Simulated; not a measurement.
**MoRu2: a trial structure relaxed**

Aim: relax MoRu2 from this start, B2Ru type (Pmmn, No. 59), and see where it ends.

Computed with an electronic-structure code (DFT PBE, scalar-relativistic, plane waves, PAW, unless a step's input says otherwise).

### Step 1. The system as given

The structure is orthorhombic, space group Pmmn (No. 59). Conventional cell: a = 3.335 Å, b = 5.407 Å, c = 4.708 Å, α = 90.00°, β = 90.00°, γ = 90.00°. Mo (site symmetry mm2) has 8 Ru at 2.52 to 2.62 Å as nearest neighbours. Ru (site symmetry m) has 3 Ru at 2.07 to 2.21 Å as nearest neighbours.

Structure file:

```
CELL_PARAMETERS angstrom
3.33473 0.00000 0.00000
0.00000 5.40656 0.00000
0.00000 0.00000 4.70819
ATOMIC_POSITIONS crystal
Mo 0.00000 0.00000 0.84920
Mo 0.50000 0.50000 0.15080
Ru 0.00000 0.80900 0.36100
Ru 0.00000 0.19100 0.36100
Ru 0.50000 0.30900 0.63900
Ru 0.50000 0.69100 0.63900
```

### Step 2. Quick check of gap, pressure and forces

Input file input.yaml:

```yaml
crystal:
  lattice:
    - [3.3347258412, 0.0, 0.0]
    - [0.0, 5.4065624896, 0.0]
    - [0.0, 0.0, 4.7081905856]
  atoms:
    - { symbol: Mo, position: [0.0, 0.0, 0.8492] }
    - { symbol: Mo, position: [0.5, 0.5, 0.1508] }
    - { symbol: Ru, position: [0.0, 0.809, 0.361] }
    - { symbol: Ru, position: [0.0, 0.191, 0.361] }
    - { symbol: Ru, position: [0.5, 0.309, 0.639] }
    - { symbol: Ru, position: [0.5, 0.691, 0.639] }
basis:
  ecutwfc: 420
kpoints:
  mp_grid: { grid: [6, 4, 4] }
hamiltonian:
  xc: pbe
scf:
  occupations: { method: gaussian, width: 0.1 }
  lower_state_search: "off"
output:
  forces: true
  stress: true
  eigenvalues: true
```

Command:

```bash
$ dft run input.yaml --threads 1 --pin off --max-ram 2560MiB --backend cpu --events-out ev --progress --plain --runs-dir out
```

Standard output, cut to the lines that bear on the results:

```text
Warning: RAYON_NUM_THREADS=1 ignored (pool sized by the plan → 1); use --threads N
[...]
Pseudopotentials: kind: paw
Pseudopotential: Mo, paw, valence charge 14, recommended cutoff 420 eV (normal), Mo.paw
Pseudopotential: Ru, paw, valence charge 16, recommended cutoff 420 eV (normal), Ru.paw
Functional definition: PBE
[...]
Crystal: 6 atoms, lattice volume = 84.886 Å³
Basis set: ecut = 420 eV, 1667 PW (Γ), exchange–correlation on 48×80×64 points (8 copies of the dense FFT grid, shifted against one another)
Bands: 56, of which v1, the nominal top of the filled ones, is band 46 counted from 1 (45 counted from 0)
Symmetry: 8 space group operations
Space group: Pmmn (ITA 59), of the structure as read, at distance tolerance 4.4e-5 Å
[...]
SCF converged after 7 iterations
Free energy (F): -33416.950110 eV
[...]
E sigma→0 (E₀):  -33416.934884 eV
Entropy (-TS):   -0.030453 eV (-5.075 meV/atom)
Fermi energy:    22.903848 eV
[...]
--- Forces (eV/Å), atoms counted from 1 ---
  atom   1  Mo     0.00000000     0.00000000     3.53413876
  atom   2  Mo    -0.00000000    -0.00000000    -3.53413876
  atom   3  Ru    -0.00000000    -5.21840155    -5.26217496
  atom   4  Ru    -0.00000000     5.21840155    -5.26217496
  atom   5  Ru     0.00000000    -5.21840155     5.26217496
  atom   6  Ru    -0.00000000     5.21840155     5.26217496
[...]
--- Stress (GPa, compression-positive) ---
       65.727361       0.000000      -0.000000
        0.000000      96.391595       0.000000
       -0.000000       0.000000      71.396438
  P = ⅓ Tr σ = 77.8385 GPa (778.385 kbar)
--- Band table (eV; the first three rows and the last of 36) ---
[...]
```

It took 13 s on 1 thread of an x86-64 CPU, shared host; peak memory 0.53 GiB.

Read-out: pressure 77.8 GPa, largest force 7.41 eV/Å, gap on this mesh none (metal). Stress or forces are large, so a loose relaxation on a coarse mesh comes first.

(Part 1 of 4 ends here.)
